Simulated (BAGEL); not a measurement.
# BH2SeO2 (SMILES OB(O)[Se]): UHF/6-31G(d) (density fitting with qzvpp-jkfit, spherical functions)

Aim: the vertical doublet–quartet gap of BH2SeO2 at UHF/6-31G* (density fitting with qzvpp-jkfit, spherical functions), from 2 runs. 

The results are computed with BAGEL 1.2.2.

2 further runs of the same task are left out: 1 that didn't finish, 1 set aside as unsound or not needed. Runs told in other sessions of the task aren't counted.

### 1 The structure to begin with

BH2SeO2: 6 atoms, total charge 0, spin state doublet. SMILES: `OB(O)[Se]`. Geometry: relaxed at PBE0-D4/def2-TZVP. This is one conformer, not always the lowest.

Bond lengths: O1–B2 1.363 Å, B2–O3 1.354 Å, B2–Se4 1.966 Å, O1–H5 0.959 Å, O3–H6 0.963 Å. Angles: O1–B2–O3 120.0°, O1–B2–Se4 122.4°, O3–B2–Se4 117.6°, B2–O1–H5 115.3°, B2–O3–H6 112.3°.

### 2 The energy at UHF/6-31G(d) (density fitting with qzvpp-jkfit, spherical functions)

job.json reads:

```json
{ "bagel" : [

{
  "title" : "molecule",
  "basis" : "6-31gs.json",
  "df_basis" : "qzvpp-jkfit",
  "angstrom" : true,
  "geometry" : [
    { "atom" : "O", "xyz" : [    0.461900,    0.903600,   -0.530600 ] },
    { "atom" : "B", "xyz" : [   -0.168400,   -0.172100,    0.019900 ] },
    { "atom" : "O", "xyz" : [    0.414800,   -0.851900,    1.034900 ] },
    { "atom" : "Se", "xyz" : [   -1.924400,   -0.797100,   -0.604500 ] },
    { "atom" : "H", "xyz" : [   -0.011000,    1.334800,   -1.244400 ] },
    { "atom" : "H", "xyz" : [    1.269300,   -0.481400,    1.278400 ] }
  ]
},
{ "title" : "uhf", "nopen" : 1 },
{ "title" : "print", "file" : "orbitals.molden", "orbitals" : true }

]}
```

The basis set 6-31G* is read from a file made from the Basis Set Exchange's data (not shown).

Run with:

```bash
$ BAGEL_NUM_THREADS=1 BAGEL job.json > job.out
```

The program printed:

```text
* using 1 threads per process

  ===============================================================
  ===============================================================

  *** Geometry ***

  { "atom" : "O", "xyz" : [      0.872864,      1.707557,     -1.002689 ] },
  { "atom" : "B", "xyz" : [     -0.318230,     -0.325222,      0.037606 ] },
  { "atom" : "O", "xyz" : [      0.783858,     -1.609858,      1.955678 ] },
  { "atom" : "Se", "xyz" : [     -3.636589,     -1.506301,     -1.142339 ] },
  { "atom" : "H", "xyz" : [     -0.020787,      2.522406,     -2.351575 ] },
  { "atom" : "H", "xyz" : [      2.398629,     -0.909714,      2.415826 ] },

  Number of auxiliary basis functions:      531

  Since a DF basis is specified, we compute 2- and 3-index integrals:
    o Being stored without compression. Storage requirement is 0.026 GB

  Number of basis functions:       78
  Number of electrons      :       57

    * METHOD: MOLECULE                             0.32

  *** Open-shell HF ***

  === Nuclear Repulsion ===
   216.5353062564

      * DIIS with orbital gradients will be used.

  === UHF iteration (6-31gs.json) ===
      0      -2575.00302965          0.04383891           0.21
      1      -2575.15856514          0.02619592           0.21
      2      -2575.20293767          0.01559097           0.21
      3      -2575.22712740          0.00086264           0.20
      4      -2575.22732400          0.00026864           0.21
      5      -2575.22733709          0.00005434           0.21
      6      -2575.22733991          0.00002062           0.21
      7      -2575.22734039          0.00001108           0.21
      8      -2575.22734054          0.00000626           0.21
      9      -2575.22734062          0.00000355           0.21
     10      -2575.22734064          0.00000190           0.21
     11      -2575.22734065          0.00000079           0.20
     12      -2575.22734065          0.00000033           0.21
     13      -2575.22734065          0.00000014           0.21
     14      -2575.22734065          0.00000006           0.21
     15      -2575.22734065          0.00000003           0.21
     16      -2575.22734065          0.00000001           0.21
     17      -2575.22734065          0.00000001           0.20
    * SCF iteration converged.

    * S^2 (UHF) is 0.7580

    * Permanent dipole moment:
           (   -0.481344,    -0.642776,     0.257983) a.u.

    * METHOD: UHF                                  4.00

    * METHOD: PRINT                                0.01

  ===============================================================
```

Wall time 4.5 s (1 thread of Arm Neoverse V1, shared host); peak memory 0.13 GiB.

### 3 The quartet

input.json reads:

```json
{ "bagel" : [

{
  "title" : "molecule",
  "basis" : "6-31gs.json",
  "df_basis" : "qzvpp-jkfit",
  "angstrom" : true,
  "geometry" : [
    { "atom" : "O", "xyz" : [    0.461900,    0.903600,   -0.530600 ] },
    { "atom" : "B", "xyz" : [   -0.168400,   -0.172100,    0.019900 ] },
    { "atom" : "O", "xyz" : [    0.414800,   -0.851900,    1.034900 ] },
    { "atom" : "Se", "xyz" : [   -1.924400,   -0.797100,   -0.604500 ] },
    { "atom" : "H", "xyz" : [   -0.011000,    1.334800,   -1.244400 ] },
    { "atom" : "H", "xyz" : [    1.269300,   -0.481400,    1.278400 ] }
  ]
},
{
  "title" : "uhf",
  "nopen" : 3
},
{
  "title" : "print",
  "file" : "orbitals.molden",
  "orbitals" : true
}

]}
```

The basis set 6-31G* is read from a file made from the Basis Set Exchange's data (not shown).

Run with:

```bash
$ BAGEL_NUM_THREADS=1 BAGEL input.json > input.out
```

The program printed:

```text
* using 1 threads per process

  ===============================================================
  ===============================================================

  *** Geometry ***

  { "atom" : "O", "xyz" : [      0.872864,      1.707557,     -1.002689 ] },
  { "atom" : "B", "xyz" : [     -0.318230,     -0.325222,      0.037606 ] },
  { "atom" : "O", "xyz" : [      0.783858,     -1.609858,      1.955678 ] },
  { "atom" : "Se", "xyz" : [     -3.636589,     -1.506301,     -1.142339 ] },
  { "atom" : "H", "xyz" : [     -0.020787,      2.522406,     -2.351575 ] },
  { "atom" : "H", "xyz" : [      2.398629,     -0.909714,      2.415826 ] },

  Number of auxiliary basis functions:      531

  Since a DF basis is specified, we compute 2- and 3-index integrals:
    o Being stored without compression. Storage requirement is 0.026 GB

  Number of basis functions:       78
  Number of electrons      :       57

    * METHOD: MOLECULE                             0.32

  *** Open-shell HF ***

  === Nuclear Repulsion ===
   216.5353062564

      * DIIS with orbital gradients will be used.

  === UHF iteration (6-31gs.json) ===
      0      -2574.64925621          0.04629276           0.20
      1      -2574.83850182          0.03367440           0.20
      2      -2574.91969787          0.02088703           0.20
      3      -2574.97070667          0.00199434           0.20
      4      -2574.97804131          0.00099117           0.20
      5      -2574.98112647          0.00049382           0.20
      6      -2574.98283747          0.00025794           0.20
      7      -2574.98313280          0.00014444           0.20
      8      -2574.98327517          0.00008515           0.20
      9      -2574.98330637          0.00002611           0.20
[... 54 lines of this table left out ...]
     64      -2574.98330956          0.00000003           0.20
     65      -2574.98330956          0.00000002           0.20
     66      -2574.98330956          0.00000002           0.20
     67      -2574.98330956          0.00000001           0.20
    * SCF iteration converged.

    * S^2 (UHF) is 3.7586

    * Permanent dipole moment:
           (   -0.541041,    -0.643065,     0.218165) a.u.

    * METHOD: UHF                                 14.15

    * METHOD: PRINT                                0.01

  ===============================================================
```

It took 15 s on 1 thread of Arm Neoverse V1, shared host; peak memory 0.13 GiB.

### 4 What came out

At UHF/6-31G* (density fitting with qzvpp-jkfit, spherical functions):

| quantity | value |
| --- | --- |
| doublet: total energy | -2575.22734 Eh |
| doublet: dipole moment | 2.14 D |
| doublet: ⟨S²⟩ | 0.758 |
| quartet: total energy | -2574.98331 Eh |
| quartet: dipole moment | 2.21 D |
| quartet: ⟨S²⟩ | 3.759 |
| vertical energy of the quartet above the doublet | 6.640 eV |

What this shows: At this shape the quartet lies 6.64 eV (153 kcal/mol) above the doublet.
